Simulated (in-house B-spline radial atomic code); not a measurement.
**Excitations of Mc¹¹³⁺ as exact exchange is dialled in**

Aim: follow the lowest excitations, the threshold and the polarisability of Mc¹¹³⁺ as the share of exact exchange in a PBE hybrid goes from none to all.

The numbers are computed with in-house B-spline radial atomic code version 1 (linear response of a closed shell, each method with its own adiabatic kernel; spin-free one-electron X2C, finite nucleus; B-spline basis; no spin-orbit coupling, no double excitations; only terms of natural parity, (−1)^L, with L up to 3 are computed), except any that are marked as measured or tabulated.

### 1 What is computed

```
element       : moscovium (Z = 115)
charge        : +113
configuration : 1s2 (from the isoelectronic series)
runs          : 0 % exact exchange; 10 % exact exchange; 20 % exact exchange; 30 % exact exchange; 40 % exact exchange; 50 % exact exchange; 60 % exact exchange; 70 % exact exchange; 80 % exact exchange; 90 % exact exchange; 100 % exact exchange
```

Outer shells as boxes (Hund's rule):

Mc¹¹³⁺
```
1s [↑↓]
```

Rows of excitations, here in order of energy, give L, multiplicity, 0 for full response or 1 for Tamm-Dancoff, hole, particle, weight of that channel, energy (hartree) and multipole strength; threshold is minus the highest occupied level of the method. polarisability lists the dipole (1), quadrupole (2) and octupole (3) values; f_sum adds the dipole strengths of the shells that respond, at most the outer three principal shells; real and imaginary give α at real and imaginary frequencies.

### 2 0 % exact exchange

Settings, as recorded:

```ini
Z = 115
electrons = 2.0
configuration = 1s2
hamiltonian = x2c
method = pbeh
box_radius = 1.34
exact_exchange_fraction = 0.0
rms_radius = 6.103572572549927
intervals = 59
```

Launch:

```console
$ python run_td.py task.json out
```

task.json lists these runs, among others, and the program works through them in turn.

Main fields of the result record, rounded:

```text
{
  "status": "converged",
  "c6 [hartree bohr^6]": 1.854558e-12,
  "f_sum": 1.09219,
  "imaginary [hartree, bohr^3]": {
    "u": [0.0, 36.5, 85.2, 146.0, 243.0, 365.0, 548.0, 852.0, 1220.0, 1830.0, 3040.0, 6090.0],
    "alpha": [1.84128e-08, 1.84123e-08, 1.84101e-08, 1.8405e-08, 1.83912e-08, 1.83641e-08, 1.83034e-08, 1.81508e-08, 1.78841e-08, 1.72673e-08, 1.55824e-08, 1.07701e-08]
  },
  "real [hartree, bohr^3]": {"omega": [651.0, 1630.0, 2600.0, 3580.0, 4560.0, 5210.0, 5860.0], "alpha": [1.85696e-08, 1.94456e-08, 2.13136e-08, 2.49219e-08, 3.2439e-08, 4.34944e-08, 7.5241e-08]},
  "excitations": [
    [0, 3, 0, "1s", "2s", 1.0, 6113.66, 0.0],
    [0, 3, 1, "1s", "2s", 1.0, 6113.66, 0.0],
    [0, 1, 0, "1s", "2s", 1.0, 6131.55, 0.0],
    [0, 1, 1, "1s", "2s", 1.0, 6131.6, 0.0],
    [1, 3, 0, "1s", "2p", 1.0, 6506.16, 0.0],
    [1, 3, 1, "1s", "2p", 1.0, 6506.17, 0.0],
    [1, 1, 0, "1s", "2p", 1.0, 6510.13, 0.50221],
    [1, 1, 1, "1s", "2p", 1.0, 6510.13, 0.50254],
    [0, 3, 0, "1s", "3s", 1.0, 7401.96, 0.0],
    [0, 3, 1, "1s", "3s", 1.0, 7401.96, 0.0],
    [0, 1, 0, "1s", "3s", 1.0, 7406.48, 0.0],
    [0, 1, 1, "1s", "3s", 1.0, 7406.49, 0.0],
    [1, 3, 0, "1s", "3p", 1.0, 7516.89, 0.0],
    [1, 3, 1, "1s", "3p", 1.0, 7516.89, 0.0],
    [1, 1, 0, "1s", "3p", 1.0, 7518.1, 0.098922],
    [1, 1, 1, "1s", "3p", 1.0, 7518.1, 0.099008],
    [2, 3, 0, "1s", "3d", 1.0, 7575.44, 0.0],
    [2, 3, 1, "1s", "3d", 1.0, 7575.44, 0.0],
    [2, 1, 0, "1s", "3d", 1.0, 7575.47, 2.5894e-05],
    [2, 1, 1, "1s", "3d", 1.0, 7575.47, 2.5891e-05],
    [0, 3, 0, "1s", "4s", 1.0, 7825.25, 0.0],
    [0, 3, 1, "1s", "4s", 1.0, 7825.25, 0.0],
    [0, 1, 0, "1s", "4s", 1.0, 7826.99, 0.0],
    [0, 1, 1, "1s", "4s", 1.0, 7827.0, 0.0],
    [1, 3, 0, "1s", "4p", 1.0, 7872.04, 0.0],
    [1, 3, 1, "1s", "4p", 1.0, 7872.04, 0.0],
    [1, 1, 0, "1s", "4p", 1.0, 7872.55, 0.035719],
    [1, 1, 1, "1s", "4p", 1.0, 7872.55, 0.035753],
    [2, 3, 0, "1s", "4d", 1.0, 7896.75, 0.0],
    [2, 3, 1, "1s", "4d", 1.0, 7896.75, 0.0],
    "... 22 more rows left out ..."
  ],
  "polarisability [au]": {"1": 1.84128e-08, "2": 3.097707e-12, "3": 1.578598e-15},
  "threshold [hartree]": 8311.67,
  "highest [hartree]": ["1s", -8311.67],
  "lowest_empty [hartree]": -2193.7,
  "responding_from_n": 1,
  "orbital_gaps [hartree]": {"1s-2s": 6117.97, "1s-2p": 6508.783, "1s-3d": 7575.691, "1s-4f": 7905.725}
}
```

Wall time 0.1 s (1 thread of Arm Neoverse N1, shared host); peak memory 0.12 GiB.

The first dipole-allowed state is 1s→2p ¹P, 177149.8 eV (f = 0.502). Without spin-orbit coupling the levels of so heavy an atom are a model. α = 1.841e-08 bohr³.

The same in eV, as far as full and Tamm-Dancoff orders agree and the box is not felt:

```tsv
state	weight	full (eV)	Tamm-Dancoff (eV)	f
1s→2s ³S	1.00	166361.1	166361.2	-
1s→2s ¹S	1.00	166848.0	166849.4	-
1s→2p ³P	1.00	177041.8	177041.8	-
1s→2p ¹P	1.00	177149.8	177149.8	0.502
1s→3s ³S	1.00	201417.5	201417.6	-
1s→3s ¹S	1.00	201540.5	201540.8	-
1s→3p ³P	1.00	204545.0	204545.0	-
1s→3p ¹P	1.00	204578.0	204578.1	0.0989
1s→3d ³D	1.00	206138.2	206138.2	-
1s→3d ¹D	1.00	206139.0	206139.0	-
1s→4s ³S	1.00	212936.0	212936.0	-
1s→4s ¹S	1.00	212983.3	212983.4	-
1s→4p ³P	1.00	214209.2	214209.2	-
1s→4p ¹P	1.00	214223.0	214223.0	0.0357
```

### 3 10 % exact exchange

Changes to the settings of step 2:

```diff
@@ -6,3 +6,3 @@
 box_radius = 1.34
-exact_exchange_fraction = 0.0
+exact_exchange_fraction = 0.1
 rms_radius = 6.103572572549927
```

Result record:

```text
{
  "status": "converged",
  "c6 [hartree bohr^6]": 1.854046e-12,
  "f_sum": 1.09221,
  "excitations": [
    [0, 3, 0, "1s", "2s", 1.0, 6114.93, 0.0],
    [0, 3, 1, "1s", "2s", 1.0, 6114.94, 0.0],
    [0, 1, 0, "1s", "2s", 1.0, 6132.85, 0.0],
    [0, 1, 1, "1s", "2s", 1.0, 6132.9, 0.0],
    [1, 3, 0, "1s", "2p", 1.0, 6507.83, 0.0],
    [1, 3, 1, "1s", "2p", 1.0, 6507.83, 0.0],
    [1, 1, 0, "1s", "2p", 1.0, 6511.8, 0.50262],
    [1, 1, 1, "1s", "2p", 1.0, 6511.8, 0.50295],
    [0, 3, 0, "1s", "3s", 1.0, 7404.6, 0.0],
    [0, 3, 1, "1s", "3s", 1.0, 7404.6, 0.0],
    [0, 1, 0, "1s", "3s", 1.0, 7409.12, 0.0],
    [0, 1, 1, "1s", "3s", 1.0, 7409.14, 0.0],
    [1, 3, 0, "1s", "3p", 1.0, 7519.65, 0.0],
    [1, 3, 1, "1s", "3p", 1.0, 7519.65, 0.0],
    [1, 1, 0, "1s", "3p", 1.0, 7520.86, 0.099003],
    [1, 1, 1, "1s", "3p", 1.0, 7520.87, 0.099089],
    "... 36 more rows left out ..."
  ],
  "polarisability [au]": {"1": 1.840883e-08, "2": 3.095895e-12, "3": 1.577204e-15},
  "threshold [hartree]": 8315.693,
  "highest [hartree]": ["1s", -8315.693],
  "lowest_empty [hartree]": -2192.738,
  "orbital_gaps [hartree]": {"1s-2s": 6122.955, "1s-2p": 6513.683, "1s-3d": 7579.806, "1s-4f": 7909.753}
}
```

Run time: 0.2 s. Hardware: 1 thread of Arm Neoverse N1, shared host; peak memory 0.12 GiB.

The first dipole-allowed state is 1s→2p ¹P, 177195.1 eV (f = 0.503). Without spin-orbit coupling the levels of so heavy an atom are a model. α = 1.841e-08 bohr³.

### 4 20 % exact exchange

Changes to the settings of step 3:

```diff
@@ -6,3 +6,3 @@
 box_radius = 1.34
-exact_exchange_fraction = 0.1
+exact_exchange_fraction = 0.2
 rms_radius = 6.103572572549927
```

Result record:

```text
{
  "status": "converged",
  "c6 [hartree bohr^6]": 1.853535e-12,
  "f_sum": 1.09222,
  "excitations": [
    [0, 3, 0, "1s", "2s", 1.0, 6116.21, 0.0],
    [0, 3, 1, "1s", "2s", 1.0, 6116.21, 0.0],
    [0, 1, 0, "1s", "2s", 1.0, 6134.15, 0.0],
    [0, 1, 1, "1s", "2s", 1.0, 6134.19, 0.0],
    [1, 3, 0, "1s", "2p", 1.0, 6509.49, 0.0],
    [1, 3, 1, "1s", "2p", 1.0, 6509.49, 0.0],
    [1, 1, 0, "1s", "2p", 1.0, 6513.47, 0.50302],
    [1, 1, 1, "1s", "2p", 1.0, 6513.47, 0.50335],
    [0, 3, 0, "1s", "3s", 1.0, 7407.24, 0.0],
    [0, 3, 1, "1s", "3s", 1.0, 7407.24, 0.0],
    [0, 1, 0, "1s", "3s", 1.0, 7411.77, 0.0],
    [0, 1, 1, "1s", "3s", 1.0, 7411.78, 0.0],
    [1, 3, 0, "1s", "3p", 1.0, 7522.4, 0.0],
    [1, 3, 1, "1s", "3p", 1.0, 7522.4, 0.0],
    [1, 1, 0, "1s", "3p", 1.0, 7523.62, 0.099084],
    [1, 1, 1, "1s", "3p", 1.0, 7523.62, 0.099171],
    "... 36 more rows left out ..."
  ],
  "polarisability [au]": {"1": 1.840486e-08, "2": 3.094085e-12, "3": 1.575812e-15},
  "threshold [hartree]": 8319.717,
  "highest [hartree]": ["1s", -8319.717],
  "lowest_empty [hartree]": -2191.777,
  "orbital_gaps [hartree]": {"1s-2s": 6127.94, "1s-2p": 6518.582, "1s-3d": 7583.921, "1s-4f": 7913.781}
}
```

It took 0.2 s on 1 thread of Arm Neoverse N1, shared host; peak memory 0.12 GiB.

The first dipole-allowed state is 1s→2p ¹P, 177240.5 eV (f = 0.503). Without spin-orbit coupling the levels of so heavy an atom are a model. α = 1.840e-08 bohr³.

### 5 30 % exact exchange

Changes to the settings of step 4:

```diff
@@ -6,3 +6,3 @@
 box_radius = 1.34
-exact_exchange_fraction = 0.2
+exact_exchange_fraction = 0.3
 rms_radius = 6.103572572549927
```

Result record:

```text
{
  "status": "converged",
  "c6 [hartree bohr^6]": 1.853025e-12,
  "f_sum": 1.09224,
  "excitations": [
    [0, 3, 0, "1s", "2s", 1.0, 6117.48, 0.0],
    [0, 3, 1, "1s", "2s", 1.0, 6117.49, 0.0],
    [0, 1, 0, "1s", "2s", 1.0, 6135.44, 0.0],
    [0, 1, 1, "1s", "2s", 1.0, 6135.49, 0.0],
    [1, 3, 0, "1s", "2p", 1.0, 6511.15, 0.0],
    [1, 3, 1, "1s", "2p", 1.0, 6511.15, 0.0],
    [1, 1, 0, "1s", "2p", 1.0, 6515.13, 0.50342],
    [1, 1, 1, "1s", "2p", 1.0, 6515.14, 0.50376],
    [0, 3, 0, "1s", "3s", 1.0, 7409.88, 0.0],
    [0, 3, 1, "1s", "3s", 1.0, 7409.89, 0.0],
    [0, 1, 0, "1s", "3s", 1.0, 7414.42, 0.0],
    [0, 1, 1, "1s", "3s", 1.0, 7414.43, 0.0],
    [1, 3, 0, "1s", "3p", 1.0, 7525.16, 0.0],
    [1, 3, 1, "1s", "3p", 1.0, 7525.16, 0.0],
    [1, 1, 0, "1s", "3p", 1.0, 7526.38, 0.099164],
    [1, 1, 1, "1s", "3p", 1.0, 7526.38, 0.099252],
    "... 36 more rows left out ..."
  ],
  "polarisability [au]": {"1": 1.840089e-08, "2": 3.092278e-12, "3": 1.574422e-15},
  "threshold [hartree]": 8323.74,
  "highest [hartree]": ["1s", -8323.74],
  "lowest_empty [hartree]": -2190.818,
  "orbital_gaps [hartree]": {"1s-2s": 6132.923, "1s-2p": 6523.48, "1s-3d": 7588.036, "1s-4f": 7917.81}
}
```

Run time: 0.2 s. Hardware: 1 thread of Arm Neoverse N1, shared host; peak memory 0.12 GiB.

The first dipole-allowed state is 1s→2p ¹P, 177285.8 eV (f = 0.503). Without spin-orbit coupling the levels of so heavy an atom are a model. α = 1.840e-08 bohr³.

### 6 40 % exact exchange

Changes to the settings of step 5:

```diff
@@ -6,3 +6,3 @@
 box_radius = 1.34
-exact_exchange_fraction = 0.3
+exact_exchange_fraction = 0.4
 rms_radius = 6.103572572549927
```

Result record:

```text
{
  "status": "converged",
  "c6 [hartree bohr^6]": 1.852515e-12,
  "f_sum": 1.09225,
  "excitations": [
    [0, 3, 0, "1s", "2s", 1.0, 6118.75, 0.0],
    [0, 3, 1, "1s", "2s", 1.0, 6118.76, 0.0],
    [0, 1, 0, "1s", "2s", 1.0, 6136.74, 0.0],
    [0, 1, 1, "1s", "2s", 1.0, 6136.78, 0.0],
    [1, 3, 0, "1s", "2p", 1.0, 6512.81, 0.0],
    [1, 3, 1, "1s", "2p", 1.0, 6512.81, 0.0],
    [1, 1, 0, "1s", "2p", 1.0, 6516.8, 0.50383],
    [1, 1, 1, "1s", "2p", 1.0, 6516.8, 0.50417],
    [0, 3, 0, "1s", "3s", 1.0, 7412.52, 0.0],
    [0, 3, 1, "1s", "3s", 1.0, 7412.53, 0.0],
    [0, 1, 0, "1s", "3s", 1.0, 7417.07, 0.0],
    [0, 1, 1, "1s", "3s", 1.0, 7417.07, 0.0],
    [1, 3, 0, "1s", "3p", 1.0, 7527.92, 0.0],
    [1, 3, 1, "1s", "3p", 1.0, 7527.92, 0.0],
    [1, 1, 0, "1s", "3p", 1.0, 7529.14, 0.099245],
    [1, 1, 1, "1s", "3p", 1.0, 7529.14, 0.099333],
    "... 36 more rows left out ..."
  ],
  "polarisability [au]": {"1": 1.839693e-08, "2": 3.090472e-12, "3": 1.573034e-15},
  "threshold [hartree]": 8327.764,
  "highest [hartree]": ["1s", -8327.764],
  "lowest_empty [hartree]": -2189.859,
  "orbital_gaps [hartree]": {"1s-2s": 6137.905, "1s-2p": 6528.378, "1s-3d": 7592.15, "1s-4f": 7921.838}
}
```

It took 0.2 s on 1 thread of Arm Neoverse N1, shared host; peak memory 0.12 GiB.

The first dipole-allowed state is 1s→2p ¹P, 177331.1 eV (f = 0.504). Without spin-orbit coupling the levels of so heavy an atom are a model. α = 1.840e-08 bohr³.

[end of part 1 of 2]
